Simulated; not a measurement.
# F3GeH: molecular dynamics

Purpose: to follow the molecule's vibrations and see whether its bonds hold. The start is relaxed first. Runs: 250 steps of 0.5 fs under a Nosé-Hoover thermostat at 1000 K; 250 steps of 1 fs under a Langevin thermostat, set from 700 K to 2100 K by a schedule. SMILES of the start: [F][GeH]([F])[F].

Method: RHF/def2-SVP.

### 1 The structure to begin with

Bond lengths: Ge1–H2 1.550 Å, Ge1–F3 1.680 Å, Ge1–F4 1.679 Å, Ge1–F5 1.679 Å. Angles: H2–Ge1–F3 109.4°, H2–Ge1–F4 109.5°, H2–Ge1–F5 109.5°, F3–Ge1–F4 109.5°, F3–Ge1–F5 109.5°, F4–Ge1–F5 109.5°.

Coordinates:

```xyz
5

Ge    0.0000    0.0000    0.0000
H     0.0000    0.0000    1.5500
F     1.5842    0.0000   -0.5594
F    -0.7913    1.3709   -0.5594
F    -0.7913   -1.3709   -0.5594
```

### 2 Relaxing the start

File input.yaml:

```yaml
crystal:
  periodic: [false, false, false]
  atoms:
    - { symbol: Ge, position_ang: [0.0, 0.0, 0.0] }
    - { symbol: H, position_ang: [0.0, 0.0, 1.55] }
    - { symbol: F, position_ang: [1.5842, 0.0, -0.5594] }
    - { symbol: F, position_ang: [-0.7913, 1.3709, -0.5594] }
    - { symbol: F, position_ang: [-0.7913, -1.3709, -0.5594] }
basis:
  gaussian: { orbitals: def2-SVP }
hamiltonian:
  xc: hf
relax:
  f_tol: 0.02
  max_steps: 40
```

On the command line:

```bash
$ dft run input.yaml --threads 1 --pin off --max-ram 2048MiB --backend cpu --events-out ev --progress --plain --runs-dir out
```

The program printed (excerpt; [...] marks lines left out):

```text
Warning: RAYON_NUM_THREADS=1 ignored (pool sized by the plan → 1); use --threads N
[...]
Functional definition: HF
[...]
807 factors; integrals over basis functions are off by at most 3.5e-4 eV
[...]
mean field -64596.15461826 eV, -2373.8648973747 hartree, gradient 1.1e-5 eV, S^2 0.000000; 0 other end points of the search recorded, 0 dependent functions left out
[...]
reference -64596.15461826 eV, -2373.8648973747 hartree; 30, 30 occupied and 49, 49 virtual orbitals, 807 factors
relax step   1: F+E_penalty+E_count = -64596.15461826 eV  Δ(F+E_penalty+E_count) = +0.000e0 eV  max|allowed force component| = 2.375e0 eV/Å  Δτ_max = 0.0000 Å  (32 SCF iters, accepted)
[...]
relax step   2: F+E_penalty+E_count = -64596.23157299 eV  Δ(F+E_penalty+E_count) = -7.695e-2 eV  max|allowed force component| = 3.070e-1 eV/Å  Δτ_max = 0.0560 Å  (32 SCF iters, accepted)
[...]
relax step   3: F+E_penalty+E_count = -64596.23314311 eV  Δ(F+E_penalty+E_count) = -1.570e-3 eV  max|allowed force component| = 1.450e-2 eV/Å  Δτ_max = 0.0057 Å  (34 SCF iters, accepted)
807 factors; integrals over basis functions are off by at most 3.4e-4 eV
[...]
mean field -64596.23314311 eV, -2373.8677831099 hartree, gradient 5.2e-5 eV, S^2 0.000000; 1 other end points of the search recorded, 0 dependent functions left out
[...]
reference -64596.23314311 eV, -2373.8677831099 hartree; 30, 30 occupied and 49, 49 virtual orbitals, 807 factors
Total energy: -64596.23314311 eV, -2373.8677831099 hartree
Atom 0 at     0.000236     0.000000     0.061669 Å, force     0.003307     0.000000     0.014498 eV/Å
Atom 1 at     0.000136     0.000000     1.564355 Å, force    -0.000279     0.000000    -0.010200 eV/Å
Atom 2 at     1.566048     0.000000    -0.584541 Å, force     0.004579     0.000000    -0.000776 eV/Å
Atom 3 at    -0.782410     1.355938    -0.584841 Å, force    -0.003804     0.005854    -0.001761 eV/Å
Atom 4 at    -0.782410    -1.355938    -0.584841 Å, force    -0.003804    -0.005854    -0.001761 eV/Å
Dipole moment:    -0.000274    -0.000000     0.576921 e Å
```

Run time: 5.6 s. Hardware: 1 thread of Arm Neoverse V1, shared host; peak memory 0.15 GiB.

Step by step:

| step | energy from step 1 (eV) | largest force component (eV/Å) |
| --- | --- | --- |
| 1 | 0.0000 | 2.3747 |
| 2 | -0.0770 | 0.3070 |
| 3 | -0.0785 | 0.0145 |

Step 1 is the start.

After: Bond lengths: Ge1–H2 1.503 Å, Ge1–F3 1.694 Å, Ge1–F4 1.694 Å, Ge1–F5 1.694 Å. Angles: H2–Ge1–F3 112.4°, H2–Ge1–F4 112.4°, H2–Ge1–F5 112.4°, F3–Ge1–F4 106.3°, F3–Ge1–F5 106.3°, F4–Ge1–F5 106.4°.

### 3 Run 1

250 steps of 0.5 fs under a Nosé-Hoover thermostat at 1000 K, from the relaxed start.

File input.yaml:

```yaml
crystal:
  periodic: [false, false, false]
  atoms:
    - { symbol: Ge, position_ang: [0.000236, 0.0, 0.061669] }
    - { symbol: H, position_ang: [0.000136, 0.0, 1.564355] }
    - { symbol: F, position_ang: [1.566048, 0.0, -0.584541] }
    - { symbol: F, position_ang: [-0.78241, 1.355938, -0.584841] }
    - { symbol: F, position_ang: [-0.78241, -1.355938, -0.584841] }
basis:
  gaussian: { orbitals: def2-SVP }
hamiltonian:
  xc: hf
md:
  timestep: 0.5
  n_steps: 250
  ensemble: nvt_nose_hoover
  temperature: 1000.0
  initial_velocities: maxwell_boltzmann
  seed: 289346
```

On the command line:

```bash
$ dft run input.yaml --threads 1 --pin off --max-ram 2048MiB --backend cpu --events-out ev --progress --plain --runs-dir out
```

The program printed (excerpt; [...] marks lines left out):

```text
Warning: RAYON_NUM_THREADS=1 ignored (pool sized by the plan → 1); use --threads N
[...]
Functional definition: HF
[...]
807 factors; integrals over basis functions are off by at most 3.4e-4 eV
[...]
mean field -64596.23314350 eV, -2373.8677831242 hartree, gradient 1.2e-5 eV, S^2 0.000000; 0 other end points of the search recorded, 0 dependent functions left out
[...]
reference -64596.23314350 eV, -2373.8677831242 hartree; 30, 30 occupied and 49, 49 virtual orbitals, 807 factors
md step     0: t =     0.00 fs  T =  1000.0 K  F+E_penalty+E_count = -64596.23314350 eV  E_kin = 0.387780 eV  conserved = -64595.84536350 eV  (32 SCF iters)
[...]
md step    19: t =     9.50 fs  T =   689.4 K  F+E_penalty+E_count = -64596.11239172 eV  E_kin = 0.267329 eV  conserved = -64595.84525157 eV  (34 SCF iters)
[...]
md step    38: t =    19.00 fs  T =   446.7 K  F+E_penalty+E_count = -64596.01710286 eV  E_kin = 0.173210 eV  conserved = -64595.84530310 eV  (34 SCF iters)
[...]
md step    57: t =    28.50 fs  T =    89.9 K  F+E_penalty+E_count = -64595.87711460 eV  E_kin = 0.034860 eV  conserved = -64595.84525302 eV  (34 SCF iters)
[...]
md step    74: t =    37.00 fs  T =   123.0 K  F+E_penalty+E_count = -64595.88930746 eV  E_kin = 0.047693 eV  conserved = -64595.84525042 eV  (33 SCF iters)
md step    75: t =    37.50 fs  T =   140.5 K  F+E_penalty+E_count = -64595.89600456 eV  E_kin = 0.054498 eV  conserved = -64595.84525112 eV  (33 SCF iters)
```

### 4 More of the same log: dynamics from the start

Output, continued (excerpt; [...] marks lines left out):

```text
md step    76: t =    38.00 fs  T =   159.5 K  F+E_penalty+E_count = -64595.90321961 eV  E_kin = 0.061836 eV  conserved = -64595.84525483 eV  (32 SCF iters)
[...]
md step   100: t =    50.00 fs  T =   559.5 K  F+E_penalty+E_count = -64596.04870066 eV  E_kin = 0.216959 eV  conserved = -64595.84527210 eV  (36 SCF iters)
[...]
md step   124: t =    62.00 fs  T =   975.9 K  F+E_penalty+E_count = -64596.18616006 eV  E_kin = 0.378415 eV  conserved = -64595.84532644 eV  (34 SCF iters)
[...]
md step   148: t =    74.00 fs  T =   865.3 K  F+E_penalty+E_count = -64596.11050806 eV  E_kin = 0.335545 eV  conserved = -64595.84526298 eV  (33 SCF iters)
[...]
md step   170: t =    85.00 fs  T =   558.4 K  F+E_penalty+E_count = -64595.96681900 eV  E_kin = 0.216551 eV  conserved = -64595.84527965 eV  (33 SCF iters)
md step   171: t =    85.50 fs  T =   534.4 K  F+E_penalty+E_count = -64595.95660223 eV  E_kin = 0.207248 eV  conserved = -64595.84527152 eV  (33 SCF iters)
```

### 5 More of the same log: dynamics from the start

The log, continued (excerpt; [...] marks lines left out):

```text
md step   172: t =    86.00 fs  T =   510.1 K  F+E_penalty+E_count = -64595.94627271 eV  E_kin = 0.197796 eV  conserved = -64595.84526571 eV  (33 SCF iters)
[...]
md step   191: t =    95.50 fs  T =   123.4 K  F+E_penalty+E_count = -64595.78658047 eV  E_kin = 0.047858 eV  conserved = -64595.84522133 eV  (34 SCF iters)
[...]
md step   210: t =   105.00 fs  T =   271.6 K  F+E_penalty+E_count = -64595.83693695 eV  E_kin = 0.105332 eV  conserved = -64595.84527038 eV  (36 SCF iters)
[...]
md step   229: t =   114.50 fs  T =   516.4 K  F+E_penalty+E_count = -64595.91356259 eV  E_kin = 0.200263 eV  conserved = -64595.84519529 eV  (36 SCF iters)
[...]
md step   248: t =   124.00 fs  T =  1162.1 K  F+E_penalty+E_count = -64596.12197743 eV  E_kin = 0.450641 eV  conserved = -64595.84533396 eV  (32 SCF iters)
md step   249: t =   124.50 fs  T =  1187.7 K  F+E_penalty+E_count = -64596.12878389 eV  E_kin = 0.460562 eV  conserved = -64595.84533183 eV  (32 SCF iters)
[...]
md step   250: t =   125.00 fs  T =  1209.9 K  F+E_penalty+E_count = -64596.13420602 eV  E_kin = 0.469156 eV  conserved = -64595.84532480 eV  (52 SCF iters)
Total energy: -64596.13420602 eV, -2373.8641472389 hartree
Atom 0 at     0.020060    -0.021205     0.032430 Å, force    -0.346858     0.604616     1.084201 eV/Å
Atom 1 at     0.082719    -0.039713     1.545844 Å, force    -0.141533     0.006177    -0.202804 eV/Å
Atom 2 at     1.617773     0.092650    -0.506090 Å, force     0.018533    -0.299478    -0.513322 eV/Å
Atom 3 at    -0.809018     1.316585    -0.600044 Å, force     0.156897     0.022236    -0.030144 eV/Å
Atom 4 at    -0.887694    -1.326064    -0.535328 Å, force     0.312961    -0.333551    -0.337932 eV/Å
Dipole moment:     0.064447    -0.080389     0.448505 e Å
```

Run time: 5.3 min. Hardware: 1 thread of Arm Neoverse V1, shared host; peak memory 0.14 GiB.

### 6 What the atoms did

The trajectory, every 10 steps (energies from step 0):

| time (fs) | T (K) | potential energy change (meV/atom) | conserved energy change (meV/atom) |
| --- | --- | --- | --- |
| 0.0 | 1000 | 0.0 | 0.00 |
| 5.0 | 880 | 9.3 | 0.01 |
| 10.0 | 670 | 25.7 | 0.02 |
| 15.0 | 538 | 36.0 | 0.02 |
| 20.0 | 421 | 45.3 | 0.01 |
| 25.0 | 222 | 60.8 | 0.02 |
| 30.0 | 48 | 74.5 | 0.03 |
| 35.0 | 66 | 73.1 | 0.02 |
| 40.0 | 244 | 59.6 | 0.01 |
| 45.0 | 417 | 46.8 | 0.02 |
| 50.0 | 559 | 36.9 | 0.02 |
| 55.0 | 735 | 24.9 | 0.01 |
| 60.0 | 917 | 12.9 | 0.01 |
| 65.0 | 1010 | 8.4 | 0.01 |
| 70.0 | 965 | 14.7 | 0.01 |
| 75.0 | 844 | 26.7 | 0.02 |
| 80.0 | 724 | 38.3 | 0.02 |
| 85.0 | 558 | 53.3 | 0.02 |
| 90.0 | 310 | 74.0 | 0.02 |
| 95.0 | 129 | 88.9 | 0.03 |
| 100.0 | 145 | 88.1 | 0.03 |
| 105.0 | 272 | 79.2 | 0.02 |
| 110.0 | 381 | 72.4 | 0.02 |
| 115.0 | 542 | 62.2 | 0.03 |
| 120.0 | 875 | 40.1 | 0.03 |
| 125.0 | 1210 | 19.8 | 0.01 |

time (fs), T (K) and a bar:
```
      0.0       1000 #########################
      5.5        861 #####################
     11.0        636 ###############
     16.5        503 ############
     21.5        371 #########
     27.0        143 ###
     32.5         27 
     38.0        159 ###
     43.5        372 #########
     49.0        534 #############
     54.5        715 #################
     60.0        917 #######################
     65.0       1010 #########################
     70.5        952 #######################
     76.0        821 ####################
     81.5        690 #################
     87.0        461 ###########
     92.5        191 ####
     98.0        120 ##
    103.5        237 #####
    108.5        347 ########
    114.0        493 ############
    119.5        838 #####################
    125.0       1210 ##############################
```

[end of part 1 of 2]
